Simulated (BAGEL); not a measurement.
# C2H6BCl (BMe2Cl) at HF/cc-pVDZ (density fitting with qzvpp-jkfit)

Aim: the vertical singlet–triplet gap of C2H6BCl (BMe2Cl) at HF/cc-pVDZ (density fitting with qzvpp-jkfit), from 2 runs. 

The results are computed with BAGEL 1.2.2.

8 further runs of the same task are left out: 7 that didn't finish, 1 set aside as unsound or not needed.

## 1. Starting point

C2H6BCl has 10 atoms, charge 0, and is taken as a singlet. As SMILES, `CB(C)Cl`. The shape is that of a GFN2-xTB optimisation.

Bond lengths: B1–C2 1.580 Å, B1–C6 1.580 Å, B1–Cl10 1.713 Å, C2–H3 1.091 Å, C2–H4 1.088 Å, C2–H5 1.088 Å, C6–H7 1.091 Å, C6–H8 1.088 Å, C6–H9 1.088 Å. Some angles: C2–B1–C6 121.8°, C2–B1–Cl10 119.1°, C6–B1–Cl10 119.1°, B1–C2–H3 109.2°, B1–C2–H4 112.6°, B1–C2–H5 113.4°, B1–C6–H7 109.2°, B1–C6–H8 112.5°, B1–C6–H9 113.4°, H3–C2–H4 106.3°.

## 2. The energy at HF/cc-pVDZ (density fitting with qzvpp-jkfit)

File input.json:

```json
{ "bagel": [

{
  "title": "molecule",
  "basis": "cc-pvdz.json",
  "df_basis": "qzvpp-jkfit",
  "angstrom": "true",
  "geometry": [
    { "atom": "B", "xyz": [      -0.284400,      -0.486280,      -0.000370 ] },
    { "atom": "C", "xyz": [       1.294970,      -0.519800,      -0.005380 ] },
    { "atom": "H", "xyz": [       1.658200,      -0.498920,       1.023510 ] },
    { "atom": "H", "xyz": [       1.729820,       0.346200,      -0.499850 ] },
    { "atom": "H", "xyz": [       1.705840,      -1.418800,      -0.459920 ] },
    { "atom": "C", "xyz": [      -1.088770,       0.873780,       0.005240 ] },
    { "atom": "H", "xyz": [      -1.233880,       1.209980,      -1.022630 ] },
    { "atom": "H", "xyz": [      -0.553640,       1.671690,       0.515280 ] },
    { "atom": "H", "xyz": [      -2.079770,       0.787690,       0.445400 ] },
    { "atom": "Cl", "xyz": [      -1.148370,      -1.965540,      -0.001280 ] }
  ]
},

{
  "title": "hf"
},

{
  "title": "print",
  "file": "orbitals.molden",
  "orbitals": "true"
}

]}
```

The basis set cc-pVDZ is read from a file made from the Basis Set Exchange's data (not shown).

The run is started by

```sh
$ BAGEL_NUM_THREADS=1 BAGEL input.json > input.out
```

Output:

```text
* using 1 threads per process

  ===============================================================
  ===============================================================

  *** Geometry ***

  { "atom" : "B", "xyz" : [     -0.537438,     -0.918936,     -0.000699 ] },
  { "atom" : "C", "xyz" : [      2.447139,     -0.982280,     -0.010167 ] },
  { "atom" : "H", "xyz" : [      3.133544,     -0.942822,      1.934154 ] },
  { "atom" : "H", "xyz" : [      3.268886,      0.654223,     -0.944580 ] },
  { "atom" : "H", "xyz" : [      3.223570,     -2.681143,     -0.869123 ] },
  { "atom" : "C", "xyz" : [     -2.057477,      1.651205,      0.009902 ] },
  { "atom" : "H", "xyz" : [     -2.331695,      2.286531,     -1.932491 ] },
  { "atom" : "H", "xyz" : [     -1.046228,      3.159036,      0.973738 ] },
  { "atom" : "H", "xyz" : [     -3.930196,      1.488518,      0.841684 ] },
  { "atom" : "Cl", "xyz" : [     -2.170105,     -3.714332,     -0.002419 ] },

  Number of auxiliary basis functions:      461

  Since a DF basis is specified, we compute 2- and 3-index integrals:
    o Being stored without compression. Storage requirement is 0.030 GB

  Number of basis functions:       90
  Number of electrons      :       40

    * METHOD: MOLECULE                             0.19

  *** RHF ***

  === Nuclear Repulsion ===
   141.2552988514

      * DIIS with orbital gradients will be used.

  === RHF iteration (cc-pvdz.json) ===
      0       -563.32002691          0.01440867           0.05
      1       -563.46423001          0.00554924           0.05
      2       -563.48335963          0.00143630           0.05
      3       -563.48492784          0.00023545           0.05
      4       -563.48497975          0.00005936           0.05
      5       -563.48498317          0.00001331           0.05
      6       -563.48498336          0.00000379           0.05
      7       -563.48498337          0.00000097           0.05
      8       -563.48498337          0.00000040           0.05
      9       -563.48498337          0.00000015           0.05
     10       -563.48498337          0.00000004           0.05
     11       -563.48498337          0.00000001           0.05
     12       -563.48498337          0.00000000           0.05
    * SCF iteration converged.

    * Permanent dipole moment:
           (   -0.285430,    -0.486959,    -0.000667) a.u.

    * METHOD: HF                                   0.73

    * METHOD: PRINT                                0.01

  ===============================================================
```

It took 1.1 s on 1 thread of Arm Neoverse V2, shared host; peak memory 0.12 GiB.

## 3. The triplet, same level

File input.json:

```json
{ "bagel" : [

{
  "title" : "molecule",
  "basis" : "cc-pvdz.json",
  "df_basis" : "qzvpp-jkfit",
  "angstrom" : true,
  "geometry" : [
    { "atom" : "B", "xyz" : [   -0.284400,   -0.486280,   -0.000370 ] },
    { "atom" : "C", "xyz" : [    1.294970,   -0.519800,   -0.005380 ] },
    { "atom" : "H", "xyz" : [    1.658200,   -0.498920,    1.023510 ] },
    { "atom" : "H", "xyz" : [    1.729820,    0.346200,   -0.499850 ] },
    { "atom" : "H", "xyz" : [    1.705840,   -1.418800,   -0.459920 ] },
    { "atom" : "C", "xyz" : [   -1.088770,    0.873780,    0.005240 ] },
    { "atom" : "H", "xyz" : [   -1.233880,    1.209980,   -1.022630 ] },
    { "atom" : "H", "xyz" : [   -0.553640,    1.671690,    0.515280 ] },
    { "atom" : "H", "xyz" : [   -2.079770,    0.787690,    0.445400 ] },
    { "atom" : "Cl", "xyz" : [   -1.148370,   -1.965540,   -0.001280 ] }
  ]
},
{ "title" : "uhf", "nopen" : 2 },
{ "title" : "print", "file" : "orbitals.molden", "orbitals" : true }

]}
```

The basis set cc-pVDZ is read from a file made from the Basis Set Exchange's data (not shown).

The run is started by

```sh
$ BAGEL_NUM_THREADS=1 BAGEL input.json > input.out
```

Output:

```text
* using 1 threads per process

  ===============================================================
  ===============================================================

  *** Geometry ***

  { "atom" : "B", "xyz" : [     -0.537438,     -0.918936,     -0.000699 ] },
  { "atom" : "C", "xyz" : [      2.447139,     -0.982280,     -0.010167 ] },
  { "atom" : "H", "xyz" : [      3.133544,     -0.942822,      1.934154 ] },
  { "atom" : "H", "xyz" : [      3.268886,      0.654223,     -0.944580 ] },
  { "atom" : "H", "xyz" : [      3.223570,     -2.681143,     -0.869123 ] },
  { "atom" : "C", "xyz" : [     -2.057477,      1.651205,      0.009902 ] },
  { "atom" : "H", "xyz" : [     -2.331695,      2.286531,     -1.932491 ] },
  { "atom" : "H", "xyz" : [     -1.046228,      3.159036,      0.973738 ] },
  { "atom" : "H", "xyz" : [     -3.930196,      1.488518,      0.841684 ] },
  { "atom" : "Cl", "xyz" : [     -2.170105,     -3.714332,     -0.002419 ] },

  Number of auxiliary basis functions:      461

  Since a DF basis is specified, we compute 2- and 3-index integrals:
    o Being stored without compression. Storage requirement is 0.030 GB

  Number of basis functions:       90
  Number of electrons      :       40

    * METHOD: MOLECULE                             0.19

  *** Open-shell HF ***

  === Nuclear Repulsion ===
   141.2552988514

      * DIIS with orbital gradients will be used.

  === UHF iteration (cc-pvdz.json) ===
      0       -563.10585839          0.02777333           0.10
      1       -563.22847199          0.01234183           0.10
      2       -563.24758277          0.00723852           0.10
      3       -563.25548101          0.00099926           0.10
      4       -563.25595424          0.00028171           0.10
      5       -563.25602486          0.00016660           0.10
      6       -563.25610272          0.00014895           0.10
      7       -563.25617294          0.00013748           0.10
      8       -563.25633655          0.00009934           0.10
      9       -563.25644128          0.00007484           0.10
     10       -563.25643663          0.00005267           0.10
     11       -563.25644738          0.00001060           0.10
     12       -563.25644770          0.00001084           0.10
     13       -563.25644800          0.00000387           0.10
     14       -563.25644806          0.00000309           0.10
     15       -563.25644808          0.00000262           0.10
     16       -563.25644810          0.00000261           0.10
     17       -563.25644811          0.00000249           0.10
     18       -563.25644815          0.00000241           0.10
     19       -563.25644820          0.00000207           0.10
     20       -563.25644826          0.00000164           0.10
     21       -563.25644831          0.00000128           0.10
     22       -563.25644834          0.00000078           0.10
     23       -563.25644835          0.00000065           0.10
     24       -563.25644835          0.00000052           0.10
     25       -563.25644835          0.00000042           0.10
     26       -563.25644835          0.00000026           0.10
     27       -563.25644835          0.00000018           0.10
     28       -563.25644835          0.00000010           0.10
     29       -563.25644835          0.00000004           0.10
     30       -563.25644835          0.00000003           0.10
     31       -563.25644835          0.00000002           0.10
     32       -563.25644835          0.00000001           0.10
     33       -563.25644835          0.00000001           0.10
    * SCF iteration converged.

    * S^2 (UHF) is 2.0189

    * Permanent dipole moment:
           (   -0.365424,    -0.673635,    -0.000222) a.u.

    * METHOD: UHF                                  3.55

    * METHOD: PRINT                                0.01

  ===============================================================
```

Run time: 3.9 s. Hardware: 1 thread of Arm Neoverse V2, shared host; peak memory 0.12 GiB.

## 4. Results

At HF/cc-pVDZ (density fitting with qzvpp-jkfit):

```
                                        quantity          value
                           singlet: total energy  -563.48498 Eh
                          singlet: dipole moment         1.43 D
                            singlet: HOMO energy      -11.43 eV
                            singlet: LUMO energy        3.33 eV
                          singlet: HOMO–LUMO gap       14.77 eV
                           triplet: total energy  -563.25645 Eh
                          triplet: dipole moment         1.95 D
                                   triplet: ⟨S²⟩          2.019
vertical energy of the triplet above the singlet       6.219 eV
```

In words: At this shape the triplet lies 6.22 eV (600 kJ/mol) above the singlet.
